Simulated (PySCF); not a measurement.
# C3H7Br (1-bromopropane) at 5 levels

We compute a comparison of 5 runs (HF/def2-SVP, CAM-B3LYP/6-31G**, PBE0/def2-SVP, TPSSh/def2-SVP, PBE0/def2-SVPD) of C3H7Br (1-bromopropane). 

The calculation is run with PySCF 2.14.0.

## 1. The molecule

The species is C3H7Br (11 atoms), typed as a singlet with charge 0. SMILES: `CCCBr`. The coordinates come from a PBE0-D4/def2-TZVP relaxation.

Bond lengths: C1–C2 1.517 Å, C2–C3 1.510 Å, C3–Br4 1.953 Å, C1–H5 1.092 Å, C1–H6 1.092 Å, C1–H7 1.093 Å, C2–H8 1.094 Å, C2–H9 1.098 Å, C3–H10 1.089 Å, C3–H11 1.088 Å. Some angles: C1–C2–C3 114.2°, C2–C3–Br4 112.5°, C1–C2–H8 110.4°, C1–C2–H9 109.7°, C3–C2–H8 109.3°, C3–C2–H9 106.4°, C2–C1–H5 111.0°, C2–C1–H6 110.9°, C2–C1–H7 111.1°, C2–C3–H10 112.1°.

## 2. Energy and gradient at HF/def2-SVP (run 1)

start.xyz

```xyz
11

C     -0.555400     1.176300     0.174600
C     -0.232700    -0.258200     0.548300
C      0.751200    -0.933400    -0.376500
Br     0.042600    -1.165200    -2.181600
H     -1.020500     1.228900    -0.811600
H     -1.242800     1.621500     0.896400
H      0.349400     1.789900     0.151000
H     -1.148000    -0.854800     0.598800
H      0.212600    -0.288200     1.551000
H      1.664500    -0.352300    -0.499500
H      1.004600    -1.937400    -0.042700
```

calc.py

```python
# CCCBr
from pyscf import gto, scf

molecule = gto.Mole()
molecule.atom = 'start.xyz'
molecule.max_memory = 1860
molecule.verbose = 4
molecule.basis = 'def2-svp'
molecule.charge = 0
molecule.build()

mf = scf.RHF(molecule)
mf.conv_tol = 1e-10
mf.kernel()
if not mf.converged:
    mf = mf.newton().run(mf.mo_coeff, mf.mo_occ)

e_tot = mf.e_tot
print(f'total energy: {e_tot:.8f} hartree')
grad = mf.nuc_grad_method().kernel()
mf.analyze()
```

Command:

```
$ OMP_NUM_THREADS=1 python calc.py
```

The program printed:

```text
PySCF version 2.14.0

[... 81 lines left out ...]
One-electron Energy =                -4229.153530133899949
[... 15 lines left out ...]
MO #11  energy= -7.42002266474175  occ= 2
[... 13 lines left out ...]
MO #25  energy= -0.528481793228849 occ= 2
[... 13 lines left out ...]
MO #39  energy= 0.355938645106533  occ= 0
[... 13 lines left out ...]
MO #53  energy= 0.858342386060948  occ= 0
[... 13 lines left out ...]
MO #67  energy= 1.2643399580713    occ= 0
[... 13 lines left out ...]
MO #81  energy= 2.09827836483798   occ= 0
[... 13 lines left out ...]
MO #95  energy= 2.87546135932501   occ= 0
[... 13 lines left out ...]
MO #109 energy= 4.26573290242196   occ= 0
[... 123 lines left out ...]
Dipole moment(X, Y, Z, Debye):  0.60265,  0.40138,  2.14453
```

Run time: 29 s. Hardware: 1 thread of Intel Xeon at 2.70GHz, shared host; peak memory 0.25 GiB.

## 3. Energy and forces at CAM-B3LYP/6-31G(d,p) (spherical functions) (run 2)

input.py

```python
from pyscf import gto, dft

mol = gto.M(
    atom=[
    ('C', (-0.555400, 1.176300, 0.174600)),
    ('C', (-0.232700, -0.258200, 0.548300)),
    ('C', (0.751200, -0.933400, -0.376500)),
    ('Br', (0.042600, -1.165200, -2.181600)),
    ('H', (-1.020500, 1.228900, -0.811600)),
    ('H', (-1.242800, 1.621500, 0.896400)),
    ('H', (0.349400, 1.789900, 0.151000)),
    ('H', (-1.148000, -0.854800, 0.598800)),
    ('H', (0.212600, -0.288200, 1.551000)),
    ('H', (1.664500, -0.352300, -0.499500)),
    ('H', (1.004600, -1.937400, -0.042700)),
],
    verbose=4,
    max_memory=1860,
    basis='6-31g**',
)

myscf = dft.RKS(mol)
myscf.xc = 'cam-b3lyp'
myscf.grids.level = 5
myscf.conv_tol = 1e-10
myscf.kernel()
if not myscf.converged:
    myscf = myscf.newton().run(myscf.mo_coeff, myscf.mo_occ)

etot = myscf.e_tot
print('Final energy', etot)
grad = myscf.nuc_grad_method().kernel()
myscf.analyze()
```

Command:

```
$ OMP_NUM_THREADS=1 python input.py
```

The program printed:

```text
PySCF version 2.14.0

[... 96 lines left out ...]
One-electron Energy =                -4228.642231693114809
[... 15 lines left out ...]
MO #11  energy= -6.58278512271648  occ= 2
[... 13 lines left out ...]
MO #25  energy= -0.448731223442496 occ= 2
[... 13 lines left out ...]
MO #39  energy= 0.264550006991354  occ= 0
[... 13 lines left out ...]
MO #53  energy= 0.734725221621224  occ= 0
[... 13 lines left out ...]
MO #67  energy= 1.39093831668988   occ= 0
[... 13 lines left out ...]
MO #81  energy= 2.18606951489615   occ= 0
[... 13 lines left out ...]
MO #95  energy= 2.93411174127133   occ= 0
[... 13 lines left out ...]
MO #109 energy= 5.05305645621646   occ= 0
[... 123 lines left out ...]
Dipole moment(X, Y, Z, Debye):  0.56379,  0.42931,  2.13037
```

Wall time 2.1 min (1 thread of Intel Xeon at 2.70GHz, shared host); peak memory 1.1 GiB.

Runs 3 to 4 aren't shown in full; the table further down has their settings and results.

## 4. Energy and forces at PBE0/def2-SVPD (run 5)

input.xyz

```xyz
11
C3H7Br
C     -0.555400     1.176300     0.174600
C     -0.232700    -0.258200     0.548300
C      0.751200    -0.933400    -0.376500
Br     0.042600    -1.165200    -2.181600
H     -1.020500     1.228900    -0.811600
H     -1.242800     1.621500     0.896400
H      0.349400     1.789900     0.151000
H     -1.148000    -0.854800     0.598800
H      0.212600    -0.288200     1.551000
H      1.664500    -0.352300    -0.499500
H      1.004600    -1.937400    -0.042700
```

calc.py

```python
from pyscf import gto, dft

system = gto.M(
    atom='input.xyz',
    verbose=3,
    max_memory=1860,
    basis='def2-svpd',
)

mf = dft.RKS(system)
mf.xc = 'pbe0'
mf.conv_tol = 1e-10
mf.grids.level = 5
mf.kernel()
if not mf.converged:
    mf = mf.newton().run(mf.mo_coeff, mf.mo_occ)

e_final = mf.e_tot
print('Final energy', e_final)
grad = mf.nuc_grad_method().kernel()
mf.analyze()
```

Command:

```
$ OMP_NUM_THREADS=1 python calc.py
```

The program printed:

```text
converged SCF energy = -2691.86190783375
[... 14 lines left out ...]
MO #5   energy= -56.4063530991497  occ= 2
[... 18 lines left out ...]
MO #24  energy= -0.441916140751911 occ= 2
[... 18 lines left out ...]
MO #43  energy= 0.154094380868964  occ= 0
[... 18 lines left out ...]
MO #62  energy= 0.359822707516041  occ= 0
[... 18 lines left out ...]
MO #81  energy= 0.527852940262346  occ= 0
[... 18 lines left out ...]
MO #100 energy= 0.976143162503117  occ= 0
[... 18 lines left out ...]
MO #119 energy= 1.6513252864688    occ= 0
[... 18 lines left out ...]
MO #138 energy= 2.41152983682354   occ= 0
[... 18 lines left out ...]
MO #157 energy= 3.96403794891281   occ= 0
[... 12 lines left out ...]
Dipole moment(X, Y, Z, Debye):  0.51628,  0.42381,  2.08010
```

Wall time 100 s (1 thread of Intel Xeon at 2.70GHz, shared host); peak memory 1.9 GiB.

## 5. The series

```
run                                    level  integration grid   energy (Eh)  dipole moment (D)  HOMO energy (eV)  LUMO energy (eV)  wall time
  1                              HF/def2-SVP                 –  -2689.700289               2.26            -10.68              4.25       29 s
  2  CAM-B3LYP/6-31G** (spherical functions)                 5  -2692.441695               2.25             -9.02              1.59    2.1 min
  3                            PBE0/def2-SVP                 5  -2691.851708               2.02             -7.65              0.49       76 s
  4                           TPSSh/def2-SVP                 5  -2692.230206               2.05             -6.97             -0.01       85 s
  5                           PBE0/def2-SVPD                 5  -2691.861908               2.18             -7.82             -0.06      100 s
```

## 6. What came out

| quantity | value |
| --- | --- |
| run 5: total energy | -2691.86191 Eh |
| run 5: dipole moment | 2.18 D |
| run 5: HOMO energy | -7.82 eV |
| run 5: LUMO energy | -0.06 eV |
| run 5: HOMO–LUMO gap | 7.76 eV |
| run 5: largest force on an atom | 0.273 eV/Å |

What this shows: The dipole moment runs from 2.02 D (PBE0/def2-SVP) to 2.26 D (HF/def2-SVP). The HOMO–LUMO gap runs from 6.97 eV (TPSSh/def2-SVP) to 14.93 eV (HF/def2-SVP). Exact exchange widens orbital gaps. Totals of different functionals can't be ranked against each other. All runs together took 7 min, the longest 2.1 min.
